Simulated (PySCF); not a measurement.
# CH6SSi2 (SMILES [SiH3][SiH]1CS1) at 6 levels

Aim: a comparison of 6 runs (HF/STO-3G, HF/3-21G, HF/def2-SVP, M06-2X/3-21G, BP86/aug-cc-pVDZ, MP2/6-31+G*) of CH6SSi2. The job is set up through a Python script.

The calculation is run with PySCF 2.14.0.

### Step 1. Starting point

CH6SSi2: 10 atoms, total charge 0, spin state singlet. SMILES: `[SiH3][SiH]1CS1`. Geometry: relaxed at PBE0-D4/def2-TZVP.

Bond lengths: Si1–Si2 2.326 Å, Si2–C3 1.850 Å, Si2–S4 2.099 Å, C3–S4 1.851 Å, Si1–H5 1.485 Å, Si1–H6 1.488 Å, Si1–H7 1.486 Å, Si2–H8 1.484 Å, C3–H9 1.086 Å, C3–H10 1.086 Å. Some angles: Si1–Si2–C3 118.8°, Si1–Si2–S4 116.5°, C3–Si2–S4 55.5°, Si2–C3–S4 69.1°, Si2–S4–C3 55.4°, Si1–Si2–H8 117.6°, C3–Si2–H8 116.8°, S4–Si2–H8 117.0°, Si2–Si1–H5 107.7°, Si2–Si1–H6 110.9°.

### Step 2. Energy and forces at HF/STO-3G (run 1)

input.py

```python
from pyscf import gto, scf

mol = gto.Mole()
mol.atom = '''
Si  -1.386300   0.779300  -0.837600
Si  -0.108800  -0.724100   0.393800
C    1.643800  -0.286200   0.791300
S    1.569000  -1.537300  -0.570300
H   -0.452700   1.677100  -1.564800
H   -2.262000   1.586000   0.055300
H   -2.240100   0.048300  -1.810200
H   -0.816800  -1.597100   1.362800
H    2.089200  -0.668600   1.704900
H    2.047800   0.671500   0.478000
'''
mol.verbose = 3
mol.basis = 'sto-3g'
mol.spin = 0
mol.max_memory = 1860
mol.build()

mf = scf.RHF(mol)
mf.conv_tol = 1e-10
mf.kernel()
if not mf.converged:
    mf = mf.newton().run(mf.mo_coeff, mf.mo_occ)

etot = mf.e_tot
print(f'total energy: {etot:.8f} hartree')
grad = mf.nuc_grad_method().kernel()
dip = mf.dip_moment()
pop, q = mf.mulliken_pop()
```

On the command line:

```console
$ OMP_NUM_THREADS=1 python input.py
```

Standard output:

```text
converged SCF energy = -1005.27200099911
total energy: -1005.27200100 hartree
--------------- RHF gradients ---------------
         x                y                z
0 Si     0.0009773974    -0.0011292961    -0.0020939919
1 Si     0.0113142140     0.0000643537     0.0040524889
2 C     0.0091384776     0.0189598036     0.0175320834
3 S     0.0088063176    -0.0137966219    -0.0196576348
4 H     0.0227031952     0.0184585533    -0.0148093162
5 H    -0.0195244970     0.0173233307     0.0209418153
6 H    -0.0187306493    -0.0172113886    -0.0208601989
7 H    -0.0154020365    -0.0182187440     0.0190204091
8 H     0.0000910973    -0.0067823544     0.0022847310
9 H     0.0006264836     0.0023323638    -0.0064103859
----------------------------------------------
Dipole moment(X, Y, Z, Debye): -1.79362,  0.81719,  0.57855
 ** Mulliken pop  **
pop of  0 Si 1s           1.99962
pop of  0 Si 2s           1.98762
pop of  0 Si 3s           1.24823
pop of  0 Si 2px          1.96488
pop of  0 Si 2py          1.96519
pop of  0 Si 2pz          1.96520
pop of  0 Si 3px          0.79069
pop of  0 Si 3py          0.79509
pop of  0 Si 3pz          0.79239
pop of  1 Si 1s           1.99964
pop of  1 Si 2s           1.98789
pop of  1 Si 3s           1.27536
pop of  1 Si 2px          1.96087
pop of  1 Si 2py          1.96673
pop of  1 Si 2pz          1.96675
pop of  1 Si 3px          0.72298
pop of  1 Si 3py          0.83967
pop of  1 Si 3pz          0.83647
pop of  2 C 1s            1.99274
pop of  2 C 2s            1.26096
pop of  2 C 2px           1.12777
pop of  2 C 2py           0.98974
pop of  2 C 2pz           0.99159
pop of  3 S 1s            1.99994
pop of  3 S 2s            1.99754
pop of  3 S 3s            1.91672
pop of  3 S 2px           1.98445
pop of  3 S 2py           1.99021
pop of  3 S 2pz           1.98843
pop of  3 S 3px           1.23487
pop of  3 S 3py           1.53184
pop of  3 S 3pz           1.44940
pop of  4 H 1s            1.14483
pop of  5 H 1s            1.14899
pop of  6 H 1s            1.14765
pop of  7 H 1s            1.13813
pop of  8 H 1s            0.94836
pop of  9 H 1s            0.95055
 ** Mulliken atomic charges  **
charge of    0Si =      0.49109
charge of    1Si =      0.44363
charge of    2C =     -0.36280
charge of    3S =     -0.09340
charge of    4H =     -0.14483
charge of    5H =     -0.14899
charge of    6H =     -0.14765
charge of    7H =     -0.13813
charge of    8H =      0.05164
charge of    9H =      0.04945
```

It took 1.9 s on 1 thread of Intel Xeon Platinum 8488C (Sapphire Rapids), shared host; peak memory 0.12 GiB.

### Step 3. Energy and forces at HF/3-21G (run 2)

calc.py

```python
# [SiH3][SiH]1CS1
from pyscf import gto

molecule = gto.M(
    atom=[
    ('Si', (-1.386300, 0.779300, -0.837600)),
    ('Si', (-0.108800, -0.724100, 0.393800)),
    ('C', (1.643800, -0.286200, 0.791300)),
    ('S', (1.569000, -1.537300, -0.570300)),
    ('H', (-0.452700, 1.677100, -1.564800)),
    ('H', (-2.262000, 1.586000, 0.055300)),
    ('H', (-2.240100, 0.048300, -1.810200)),
    ('H', (-0.816800, -1.597100, 1.362800)),
    ('H', (2.089200, -0.668600, 1.704900)),
    ('H', (2.047800, 0.671500, 0.478000)),
],
    basis='3-21g',
    max_memory=1860,
    spin=0,
    verbose=4,
)

myscf = molecule.RHF()
myscf.conv_tol = 1e-10
myscf.kernel()
if not myscf.converged:
    myscf = myscf.newton().run(myscf.mo_coeff, myscf.mo_occ)

etot = myscf.e_tot
print(f'total energy: {etot:.8f} hartree')
grad = myscf.nuc_grad_method().kernel()
myscf.analyze()
```

On the command line:

```console
$ OMP_NUM_THREADS=1 python calc.py
```

Standard output:

```text
PySCF version 2.14.0

[... 67 lines left out ...]
total energy: -1011.45869519 hartree
[... 17 lines left out ...]
DFT Exchange-Correlation Energy =      -72.968777009719247
[... 7 lines left out ...]
MO #6   energy= -6.57325508896372  occ= 2
[... 5 lines left out ...]
MO #12  energy= -4.23733025025532  occ= 2
[... 5 lines left out ...]
MO #18  energy= -0.83252855781279  occ= 2
[... 5 lines left out ...]
MO #24  energy= -0.500228612516944 occ= 2
[... 5 lines left out ...]
MO #30  energy= 0.130534562809281  occ= 0
[... 5 lines left out ...]
MO #36  energy= 0.273178218600956  occ= 0
[... 5 lines left out ...]
MO #42  energy= 0.487667597249389  occ= 0
[... 5 lines left out ...]
MO #48  energy= 0.753539106233233  occ= 0
[... 5 lines left out ...]
MO #54  energy= 1.30845284151281   occ= 0
[... 5 lines left out ...]
MO #60  energy= 1.92853801069803   occ= 0
[... 34 lines left out ...]
pop of  2 C 3px           0.00365
pop of  2 C 3py           0.00271
pop of  2 C 3pz           0.00300
pop of  3 S 1s            1.99999
pop of  3 S 2s            1.99969
pop of  3 S 3s            1.77893
pop of  3 S 4s            0.00580
pop of  3 S 2px           1.99987
pop of  3 S 2py           1.99987
pop of  3 S 2pz           1.99986
pop of  3 S 3px           1.37396
pop of  3 S 3py           1.55627
pop of  3 S 3pz           1.49112
pop of  3 S 4px           0.00203
pop of  3 S 4py           0.00494
pop of  3 S 4pz           0.00491
pop of  4 H 1s            1.07174
pop of  4 H 2s            0.00148
pop of  5 H 1s            1.08181
pop of  5 H 2s            0.00156
pop of  6 H 1s            1.07627
pop of  6 H 2s            0.00148
pop of  7 H 1s            1.07453
pop of  7 H 2s            0.00208
pop of  8 H 1s            0.85813
pop of  8 H 2s            0.01079
pop of  9 H 1s            0.86176
pop of  9 H 2s            0.01064
 ** Mulliken atomic charges  **
charge of    0Si =      0.27327
charge of    1Si =      0.46933
charge of    2C =     -0.47308
charge of    3S =     -0.21725
charge of    4H =     -0.07322
charge of    5H =     -0.08337
charge of    6H =     -0.07775
charge of    7H =     -0.07661
charge of    8H =      0.13109
charge of    9H =      0.12760
Dipole moment(X, Y, Z, Debye): -2.02672,  1.72904,  1.49089
```

Wall time 2.1 s (1 thread of Intel Xeon Platinum 8488C (Sapphire Rapids), shared host); peak memory 0.13 GiB.

Run 3 isn't shown in full; the table further down has it.

### Step 4. Energy and forces at M06-2X/3-21G (run 4)

input.py

```python
from pyscf import gto, dft

system = gto.M(
    atom='''
Si    -1.386300     0.779300    -0.837600
Si    -0.108800    -0.724100     0.393800
C      1.643800    -0.286200     0.791300
S      1.569000    -1.537300    -0.570300
H     -0.452700     1.677100    -1.564800
H     -2.262000     1.586000     0.055300
H     -2.240100     0.048300    -1.810200
H     -0.816800    -1.597100     1.362800
H      2.089200    -0.668600     1.704900
H      2.047800     0.671500     0.478000
''',
    charge=0,
    verbose=3,
    basis='3-21g',
    spin=0,
    max_memory=1860,
)

myscf = dft.RKS(system)
myscf.xc = 'm06-2x'
myscf.conv_tol = 1e-10
myscf.grids.level = 5
myscf.kernel()
if not myscf.converged:
    myscf = myscf.newton().run(myscf.mo_coeff, myscf.mo_occ)

etot = myscf.e_tot
print('Final energy', etot)
grad = myscf.nuc_grad_method().kernel()
myscf.analyze()
```

On the command line:

```console
$ OMP_NUM_THREADS=1 python input.py
```

Standard output:

```text
converged SCF energy = -1013.46931220877
Final energy -1013.4693122087702
--------------- RKS gradients ---------------
         x                y                z
0 Si     0.0002073745    -0.0012562624     0.0011183259
1 Si     0.0466068928    -0.0124517805    -0.0176566975
2 C    -0.0155779188    -0.0207800258    -0.0216392778
3 S    -0.0309257740     0.0352215187     0.0394339072
4 H    -0.0004204275     0.0001536395    -0.0001824572
5 H    -0.0006123352     0.0003807325    -0.0006058766
6 H    -0.0003222195     0.0004454034    -0.0000214017
7 H    -0.0015935024    -0.0002392056     0.0006873374
8 H     0.0012179554    -0.0010407279    -0.0001428602
9 H     0.0014447905    -0.0004029704    -0.0009780816
----------------------------------------------
**** MO energy ****
MO #1   energy= -89.2834221928686  occ= 2
MO #2   energy= -66.5721346679962  occ= 2
MO #3   energy= -66.5471234128925  occ= 2
MO #4   energy= -10.5249826871779  occ= 2
MO #5   energy= -8.2115770677188   occ= 2
MO #6   energy= -6.12859039117134  occ= 2
MO #7   energy= -6.12587979423581  occ= 2
MO #8   energy= -6.12005198826971  occ= 2
MO #9   energy= -5.56130192632627  occ= 2
MO #10  energy= -5.53865246199014  occ= 2
MO #11  energy= -3.86382035125701  occ= 2
MO #12  energy= -3.86014974369569  occ= 2
MO #13  energy= -3.85928071240167  occ= 2
MO #14  energy= -3.83892932029167  occ= 2
MO #15  energy= -3.83850342149241  occ= 2
MO #16  energy= -3.838443630773    occ= 2
MO #17  energy= -0.911569628380401 occ= 2
MO #18  energy= -0.696529600760056 occ= 2
MO #19  energy= -0.650447793934567 occ= 2
MO #20  energy= -0.572320951207749 occ= 2
MO #21  energy= -0.521809136994482 occ= 2
MO #22  energy= -0.464209438066589 occ= 2
MO #23  energy= -0.425372392426401 occ= 2
MO #24  energy= -0.422593613520409 occ= 2
MO #25  energy= -0.392831942135264 occ= 2
MO #26  energy= -0.363296114193726 occ= 2
MO #27  energy= -0.326194380736274 occ= 2
MO #28  energy= -0.290272200870502 occ= 2
MO #29  energy= 0.0046058548464547 occ= 0
MO #30  energy= 0.044966938452476  occ= 0
MO #31  energy= 0.046465083802935  occ= 0
MO #32  energy= 0.0882070177739542 occ= 0
MO #33  energy= 0.115779464066519  occ= 0
MO #34  energy= 0.137714611262199  occ= 0
MO #35  energy= 0.150446614069138  occ= 0
MO #36  energy= 0.173237373871117  occ= 0
MO #37  energy= 0.220612252700535  occ= 0
MO #38  energy= 0.22487983116961   occ= 0
MO #39  energy= 0.307246281725265  occ= 0
MO #40  energy= 0.336984781415725  occ= 0
MO #41  energy= 0.34463891502257   occ= 0
MO #42  energy= 0.352305827052803  occ= 0
MO #43  energy= 0.380754425578362  occ= 0
MO #44  energy= 0.386374072159331  occ= 0
MO #45  energy= 0.419328125048904  occ= 0
MO #46  energy= 0.522693861685819  occ= 0
MO #47  energy= 0.580051026826578  occ= 0
MO #48  energy= 0.584330913078044  occ= 0
MO #49  energy= 0.618979550111368  occ= 0
MO #50  energy= 0.685940896079677  occ= 0
MO #51  energy= 0.829902540175951  occ= 0
MO #52  energy= 0.900566220280049  occ= 0
MO #53  energy= 0.910197565609164  occ= 0
MO #54  energy= 1.08889655575376   occ= 0
MO #55  energy= 1.10343952170217   occ= 0
MO #56  energy= 1.10862665315653   occ= 0
MO #57  energy= 1.11819934774926   occ= 0
MO #58  energy= 1.13386637985259   occ= 0
MO #59  energy= 1.17045860087514   occ= 0
MO #60  energy= 1.67239703885617   occ= 0
 ** Mulliken atomic charges  **
charge of    0Si =      0.15204
charge of    1Si =      0.38434
charge of    2C =     -0.45483
charge of    3S =     -0.18055
charge of    4H =     -0.03553
charge of    5H =     -0.04446
charge of    6H =     -0.03990
charge of    7H =     -0.04255
charge of    8H =      0.13223
charge of    9H =      0.12921
Dipole moment(X, Y, Z, Debye): -1.67262,  1.54823,  1.27468
```

It took 20 s on 1 thread of Intel Xeon Platinum 8488C (Sapphire Rapids), shared host; peak memory 0.61 GiB.

Run 5 isn't shown in full; the table further down has it.

### Step 5. Energy and gradient at MP2/6-31+G(d) (spherical functions) (run 6)

input.xyz

```xyz
10

Si    -1.386300     0.779300    -0.837600
Si    -0.108800    -0.724100     0.393800
C      1.643800    -0.286200     0.791300
S      1.569000    -1.537300    -0.570300
H     -0.452700     1.677100    -1.564800
H     -2.262000     1.586000     0.055300
H     -2.240100     0.048300    -1.810200
H     -0.816800    -1.597100     1.362800
H      2.089200    -0.668600     1.704900
H      2.047800     0.671500     0.478000
```

run.py

```python
# [SiH3][SiH]1CS1
import pyscf.grad
from pyscf import gto, mp

mol = gto.M(
    atom='input.xyz',
    verbose=3,
    spin=0,
    basis='6-31+g*',
    max_memory=1860,
)

mf = mol.RHF()
mf.conv_tol = 1e-10
mf.kernel()
if not mf.converged:
    mf = mf.newton().run(mf.mo_coeff, mf.mo_occ)

pt = mp.MP2(mf, frozen=16).run()
e_tot = pt.e_tot
print('E(%s) = %.9f' % ('MP2', e_tot))
grad = pt.Gradients().kernel()
dip = mf.dip_moment()
pop, q = mf.mulliken_pop()
```

On the command line:

```console
$ OMP_NUM_THREADS=1 python run.py
```

Standard output:

```text
converged SCF energy = -1016.69099743695
[... 11 lines left out ...]
Dipole moment(X, Y, Z, Debye): -1.63103,  1.47335,  1.32189
[... 68 lines left out ...]
pop of  3 S 2px           1.99186
pop of  3 S 2py           1.99252
pop of  3 S 2pz           1.99224
pop of  3 S 3px           0.94598
pop of  3 S 3py           1.03084
pop of  3 S 3pz           1.00178
pop of  3 S 4px           0.37772
pop of  3 S 4py           0.44059
pop of  3 S 4pz           0.39742
pop of  3 S 5px          -0.00817
pop of  3 S 5py           0.01038
pop of  3 S 5pz           0.01391
pop of  3 S 3dxy          0.00714
pop of  3 S 3dyz          0.02068
pop of  3 S 3dz^2         0.00800
pop of  3 S 3dxz          0.00919
pop of  3 S 3dx2-y2       0.01286
pop of  4 H 1s            0.49546
pop of  4 H 2s            0.62558
pop of  5 H 1s            0.49640
pop of  5 H 2s            0.63459
pop of  6 H 1s            0.49626
pop of  6 H 2s            0.62711
pop of  7 H 1s            0.49560
pop of  7 H 2s            0.61523
pop of  8 H 1s            0.51603
pop of  8 H 2s            0.23656
pop of  9 H 1s            0.51701
pop of  9 H 2s            0.23941
 ** Mulliken atomic charges  **
charge of    0Si =      0.44904
charge of    1Si =      0.44057
charge of    2C =     -0.73904
charge of    3S =     -0.15533
charge of    4H =     -0.12104
charge of    5H =     -0.13100
charge of    6H =     -0.12337
charge of    7H =     -0.11083
charge of    8H =      0.24741
charge of    9H =      0.24358
```

It took 25 s on 1 thread of Intel Xeon Platinum 8488C (Sapphire Rapids), shared host; peak memory 0.77 GiB.

### Step 6. The series

```tsv
run	level	integration grid	frozen core orbitals	energy (Eh)	dipole moment (D) of the reference	HOMO energy (eV)	LUMO energy (eV)	wall time
1	HF/STO-3G	–	–	-1005.272001	2.05	-6.22	8.91	1.9 s
2	HF/3-21G	–	–	-1011.458695	3.05	-9.61	2.38	2.1 s
3	HF/def2-SVP	–	–	-1016.405092	2.26	-9.51	2.67	7.5 s
4	M06-2X/3-21G	5	–	-1013.469312	2.61	-7.90	0.13	20 s
5	BP86/aug-cc-pVDZ	5	–	-1018.982500	1.74	-5.80	-1.66	74 s
6	MP2/6-31+G* (spherical functions)	–	16	-1017.103824	2.56	-9.51	1.44	25 s
```

### Step 7. What came out

| quantity | value |
| --- | --- |
| run 6: total energy | -1017.10382 Eh |
| run 6: dipole moment (Hartree–Fock density) | 2.56 D |
| run 6: HOMO energy (Hartree–Fock orbitals) | -9.51 eV |
| run 6: LUMO energy (Hartree–Fock orbitals) | 1.44 eV |
| run 6: HOMO–LUMO gap (Hartree–Fock orbitals) | 10.95 eV |
| run 6: correlation energy (16 core orbitals frozen) | -412.8 mEh |
| run 6: largest force on an atom | 0.440 eV/Å |

What this shows: Over runs 1, 2, 3, 4, 5 the dipole moment (its size) runs from 1.74 D (BP86/aug-cc-pVDZ) to 3.05 D (HF/3-21G). The two ends differ in method and basis. Over runs 1, 2, 3, 4, 5 the HOMO–LUMO gap runs from 4.13 eV (BP86/aug-cc-pVDZ) to 15.13 eV (HF/STO-3G). Totals of different functionals can't be ranked against each other. In run 1 the basis is minimal, so the values are rough. All runs together took 2.2 min, the longest 74 s.
